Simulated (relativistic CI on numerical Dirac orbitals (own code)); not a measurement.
# Es³⁺: one ion under different settings

How much do the settings matter for Es³⁺? One ion, several inputs.

Method: Dirac-Coulomb-Breit CI, KLI orbitals optimised for each configuration, model QED (radiative potential, 1s self-energy scaled to tabulated hydrogen-like ionisation energies), numerical settings as typed. Code: relativistic CI on numerical Dirac orbitals (own code) version 3.

## Step 1: Starting point

```
ion            : Es³⁺ (Es IV)
nuclear charge : 99
electrons      : 96
isotope        : A = 252
```

## Step 2: Usual settings

The run's settings:

```ini
atom Es  Z=99  charge=3  electrons=96
nucleus A=252  rms_radius_fm=5.8505
hamiltonian dirac-coulomb  breit=on  qed=on  c_scale=1
orbitals kli  potential=per-configuration
slater_scale 1
correlation none
mixing on
grid step=0.0125 r_max=64.9
scf mixing=0.4 start=green max_iterations=150 tolerance=2e-08 node_fill=0.05
configurations
  [Rn] 5f10
  [Xe] 4f14 5d10 5f12 6s2 6p4
end
```

Command:

```bash
$ python run_levels.py task.json out
```

One command runs all members of the session, one after another, from task.json.

Results of the run (chosen fields of its result record, rounded):

```text
{
  "status": "converged",
  "levels [i, E_cm, J2, conf, term, w_term, w_jj]": [
    [0, 0, 16, "5f10 6p6", "5I", 0.7969, 0.77],
    [1, 10425.091, 14, "5f10 6p6", "5I", 0.9073, 0.8622],
    [2, 13575.608, 10, "5f10 6p6", "3G", 0.3767, 0.8196],
    [3, 14533.732, 12, "5f10 6p6", "5I", 0.6483, 0.3433],
    [4, 16729.864, 4, "5f10 6p6", "3D", 0.2671, 0.9074],
    [5, 20090.458, 10, "5f10 6p6", "5I", 0.5394, 0.6812],
    [6, 20361.82, 8, "5f10 6p6", "5I", 0.4472, 0.3524],
    [7, 21512.396, 8, "5f10 6p6", "5F", 0.6177, 0.448],
    [8, 21756.983, 16, "5f10 6p6", "3K", 0.4494, 0.6453],
    [9, 24182.836, 12, "5f10 6p6", "5G", 0.635, 0.3823],
    [10, 24891.848, 4, "5f10 6p6", "5S", 0.51, 0.6704],
    [11, 25894.383, 6, "5f10 6p6", "5F", 0.7032, 0.8534],
    [12, 26678.537, 8, "5f10 6p6", "5G", 0.2935, 0.5533],
    [13, 26941.474, 2, "5f10 6p6", "5F", 0.4691, 0.9045],
    "... 16 more rows left out ..."
  ],
  "total_energy [Ha]": -33866.935728,
  "n_levels_all": 278,
  "overlap": 2.13196e-11,
  "scf_iterations": [13, 13],
  "orbital_energies [Ha]": {"1s": -5089.14, "2s": -978.778, "2p1/2": -947.404, "2p3/2": -744.01, "3s": -253.736, "3p1/2": -239.12, "3p3/2": -191.38, "3d3/2": -168.392, "3d5/2": -159.15, "4s": -68.4151, "4p1/2": -61.617, "4p3/2": -48.7039, "4d3/2": -37.9739, "4d5/2": -35.6651, "4f5/2": -21.5416, "4f7/2": -20.9053, "5s": -16.6099, "5p1/2": -13.8239, "5p3/2": -10.5461, "5d3/2": -6.46688, "5d5/2": -5.98173, "6s": -3.45088, "5f5/2": -1.54904, "5f7/2": -1.48039, "6p1/2": -2.60767, "6p3/2": -2.06454},
  "configurations [conf, odd, states, E_av_Ha, breit_Ha, qed_Ha]": [
    ["5f10 6p6", 0, 1001, -33951.2636, 49.32, 35.25],
    ["5f12 6p4", 0, 1365, -33949.53679, 49.31, 35.25]
  ],
  "scf_steps of the first configuration [iteration, E_Ha, residual, outer_eigenvalue_Ha]": [
    [1, -33877.54271, 3.58, -3.969],
    [2, -33945.1711, 1.26, -2.452],
    [3, -33950.46762, 0.427, -2.102],
    [4, -33951.1449, 0.168, -2.145],
    [5, -33951.26092, 0.0386, -2.08],
    [6, -33951.25976, 0.0126, -2.058],
    [7, -33951.26426, 0.00323, -2.065],
    [8, -33951.2637, 0.000418, -2.065],
    [9, -33951.26365, 0.000228, -2.065],
    [10, -33951.2636, 3.85e-06, -2.065],
    [11, -33951.2636, 1.29e-07, -2.065],
    [12, -33951.2636, 1.25e-07, -2.065],
    [13, -33951.2636, 3.87e-09, -2.065]
  ]
}
```


## Step 3: Node fill 0, QED terms off, iteration limit 30

The run's settings:

```ini
atom Es  Z=99  charge=3  electrons=96
nucleus A=252  rms_radius_fm=5.8505
hamiltonian dirac-coulomb  breit=on  qed=off  c_scale=1
orbitals kli  potential=per-configuration
slater_scale 1
correlation none
mixing on
grid step=0.0125 r_max=64.9
scf mixing=0.4 start=green max_iterations=30 tolerance=2e-08 node_fill=0
configurations
  [Rn] 5f10
  [Xe] 4f14 5d10 5f12 6s2 6p4
end
```

Main fields:

```text
{
  "status": "converged",
  "levels [i, E_cm, J2, conf, term, w_term]": [
    [0, 0, 16, "5f10 6p6", "5I", 0.8023],
    [1, 10181.627, 14, "5f10 6p6", "5I", 0.9099],
    [2, 13623.268, 10, "5f10 6p6", "3G", 0.3698],
    [3, 14350.491, 12, "5f10 6p6", "5I", 0.6671],
    [4, 16827.984, 4, "5f10 6p6", "3D", 0.2648],
    [5, 19798.893, 10, "5f10 6p6", "5I", 0.5437],
    [6, 20179.693, 8, "5f10 6p6", "5I", 0.4841],
    [7, 21425.678, 8, "5f10 6p6", "5F", 0.6483],
    "... 22 more rows left out ..."
  ],
  "total_energy [Ha]": -33902.164973,
  "n_levels_all": 278,
  "overlap": 2.16863e-11,
  "scf_iterations": [13, 13],
  "orbital_energies [Ha]": {"1s": -5089.96, "2s": -979.239, "2p1/2": -947.912, "2p3/2": -744.453, "3s": -253.957, "3p1/2": -239.357, "3p3/2": -191.59, "3d3/2": -168.622, "3d5/2": -159.37, "4s": -68.5162, "4p1/2": -61.723, "4p3/2": -48.7987, "4d3/2": -38.072, "4d5/2": -35.7594, "4f5/2": -21.6342, "4f7/2": -20.9961, "5s": -16.648, "5p1/2": -13.8617, "5p3/2": -10.5748, "5d3/2": -6.49394, "5d5/2": -6.00725, "6s": -3.46858, "5f5/2": -1.56813, "5f7/2": -1.49899, "6p1/2": -2.6242, "6p3/2": -2.07857},
  "configurations [conf, odd, states, E_av_Ha, breit_Ha, qed_Ha]": [
    ["5f10 6p6", 0, 1001, -33951.26659, 49.34, 0],
    ["5f12 6p4", 0, 1365, -33949.5399, 49.33, 0]
  ],
  "scf_steps of the first configuration [iteration, E_Ha, residual, outer_eigenvalue_Ha]": [
    [1, -33877.54271, 3.55, -3.969],
    [2, -33944.96756, 1.25, -2.458],
    [3, -33950.47354, 0.425, -2.112],
    [4, -33951.11946, 0.157, -2.154],
    [5, -33951.26153, 0.0336, -2.091],
    [6, -33951.26561, 0.00691, -2.074],
    [7, -33951.26667, 0.00233, -2.079],
    [8, -33951.2666, 0.000155, -2.079],
    [9, -33951.2666, 0.000129, -2.079],
    [10, -33951.26659, 4.93e-06, -2.079],
    [11, -33951.26659, 2.41e-07, -2.079],
    [12, -33951.26659, 3.29e-08, -2.079],
    [13, -33951.26659, 4.11e-09, -2.079]
  ]
}
```

Wall time 0.32 s (1 thread of Neoverse-V1, shared host).

## Step 4: Slater scale 1.2

The run's settings:

```ini
atom Es  Z=99  charge=3  electrons=96
nucleus A=252  rms_radius_fm=5.8505
hamiltonian dirac-coulomb  breit=on  qed=on  c_scale=1
orbitals kli  potential=per-configuration
slater_scale 1.2
correlation none
mixing on
grid step=0.0125 r_max=64.9
scf mixing=0.4 start=green max_iterations=150 tolerance=2e-08 node_fill=0.05
configurations
  [Rn] 5f10
  [Xe] 4f14 5d10 5f12 6s2 6p4
end
```

Main fields:

```text
{
  "status": "converged",
  "levels [i, E_cm, J2, conf, term, w_term]": [
    [0, 0, 16, "5f10 6p6", "5I", 0.8354],
    [1, 10188.588, 14, "5f10 6p6", "5I", 0.9256],
    [2, 15227.84, 12, "5f10 6p6", "5I", 0.7707],
    [3, 16128.461, 10, "5f10 6p6", "3G", 0.306],
    [4, 20348.466, 4, "5f10 6p6", "3P", 0.2492],
    [5, 21062.539, 10, "5f10 6p6", "5I", 0.5262],
    [6, 21823.914, 8, "5f10 6p6", "5I", 0.635],
    [7, 24440.132, 8, "5f10 6p6", "5F", 0.7485],
    "... 22 more rows left out ..."
  ],
  "total_energy [Ha]": -33866.967281,
  "n_levels_all": 278,
  "overlap": 2.13196e-11,
  "scf_iterations": [13, 13],
  "orbital_energies [Ha]": {"1s": -5089.14, "2s": -978.778, "2p1/2": -947.404, "2p3/2": -744.01, "3s": -253.736, "3p1/2": -239.12, "3p3/2": -191.38, "3d3/2": -168.392, "3d5/2": -159.15, "4s": -68.4151, "4p1/2": -61.617, "4p3/2": -48.7039, "4d3/2": -37.9739, "4d5/2": -35.6651, "4f5/2": -21.5416, "4f7/2": -20.9053, "5s": -16.6099, "5p1/2": -13.8239, "5p3/2": -10.5461, "5d3/2": -6.46688, "5d5/2": -5.98173, "6s": -3.45088, "5f5/2": -1.54904, "5f7/2": -1.48039, "6p1/2": -2.60767, "6p3/2": -2.06454},
  "configurations [conf, odd, states, E_av_Ha, breit_Ha, qed_Ha]": [
    ["5f10 6p6", 0, 1001, -33951.2636, 49.32, 35.25],
    ["5f12 6p4", 0, 1365, -33949.53679, 49.31, 35.25]
  ],
  "scf_steps of the first configuration [iteration, E_Ha, residual, outer_eigenvalue_Ha]": [
    [1, -33877.54271, 3.58, -3.969],
    [2, -33945.1711, 1.26, -2.452],
    [3, -33950.46762, 0.427, -2.102],
    [4, -33951.1449, 0.168, -2.145],
    [5, -33951.26092, 0.0386, -2.08],
    [6, -33951.25976, 0.0126, -2.058],
    [7, -33951.26426, 0.00323, -2.065],
    [8, -33951.2637, 0.000418, -2.065],
    [9, -33951.26365, 0.000228, -2.065],
    [10, -33951.2636, 3.85e-06, -2.065],
    [11, -33951.2636, 1.29e-07, -2.065],
    [12, -33951.2636, 1.25e-07, -2.065],
    [13, -33951.2636, 3.87e-09, -2.065]
  ]
}
```

It took 0.35 s on 1 thread of Neoverse-V1, shared host.

## Step 5: Tolerance 0.0001, end of the grid 194.7

The run's settings:

```ini
atom Es  Z=99  charge=3  electrons=96
nucleus A=252  rms_radius_fm=5.8505
hamiltonian dirac-coulomb  breit=on  qed=on  c_scale=1
orbitals kli  potential=per-configuration
slater_scale 1
correlation none
mixing on
grid step=0.0125 r_max=194.7
scf mixing=0.4 start=green max_iterations=150 tolerance=0.0001 node_fill=0.05
configurations
  [Rn] 5f10
  [Xe] 4f14 5d10 5f12 6s2 6p4
end
```

Main fields:

```text
{
  "status": "converged",
  "levels [i, E_cm, J2, conf, term, w_term]": [
    [0, 0, 16, "5f10 6p6", "5I", 0.7969],
    [1, 10425.08, 14, "5f10 6p6", "5I", 0.9073],
    [2, 13575.616, 10, "5f10 6p6", "3G", 0.3767],
    [3, 14533.726, 12, "5f10 6p6", "5I", 0.6483],
    [4, 16729.875, 4, "5f10 6p6", "3D", 0.2671],
    [5, 20090.446, 10, "5f10 6p6", "5I", 0.5394],
    [6, 20361.817, 8, "5f10 6p6", "5I", 0.4472],
    [7, 21512.397, 8, "5f10 6p6", "5F", 0.6177],
    "... 22 more rows left out ..."
  ],
  "total_energy [Ha]": -33866.935731,
  "n_levels_all": 278,
  "overlap": 2.13187e-11,
  "scf_iterations": [10, 10],
  "orbital_energies [Ha]": {"1s": -5089.14, "2s": -978.778, "2p1/2": -947.404, "2p3/2": -744.01, "3s": -253.736, "3p1/2": -239.12, "3p3/2": -191.38, "3d3/2": -168.392, "3d5/2": -159.15, "4s": -68.4151, "4p1/2": -61.617, "4p3/2": -48.7039, "4d3/2": -37.9739, "4d5/2": -35.6651, "4f5/2": -21.5416, "4f7/2": -20.9053, "5s": -16.6099, "5p1/2": -13.8239, "5p3/2": -10.5461, "5d3/2": -6.46688, "5d5/2": -5.98173, "6s": -3.45088, "5f5/2": -1.54904, "5f7/2": -1.48039, "6p1/2": -2.60766, "6p3/2": -2.06454},
  "configurations [conf, odd, states, E_av_Ha, breit_Ha, qed_Ha]": [
    ["5f10 6p6", 0, 1001, -33951.2636, 49.32, 35.25],
    ["5f12 6p4", 0, 1365, -33949.5368, 49.31, 35.25]
  ],
  "scf_steps of the first configuration [iteration, E_Ha, residual, outer_eigenvalue_Ha]": [
    [1, -33877.54271, 3.58, -3.969],
    [2, -33945.1711, 1.26, -2.452],
    [3, -33950.46762, 0.427, -2.102],
    [4, -33951.1449, 0.168, -2.145],
    [5, -33951.26092, 0.0386, -2.08],
    [6, -33951.25976, 0.0126, -2.058],
    [7, -33951.26426, 0.00323, -2.065],
    [8, -33951.2637, 0.000418, -2.065],
    [9, -33951.26365, 0.000228, -2.065],
    [10, -33951.2636, 3.85e-06, -2.065]
  ]
}
```

Run time: 0.32 s. Hardware: 1 thread of Neoverse-V1, shared host.

[end of part 1 of 2]
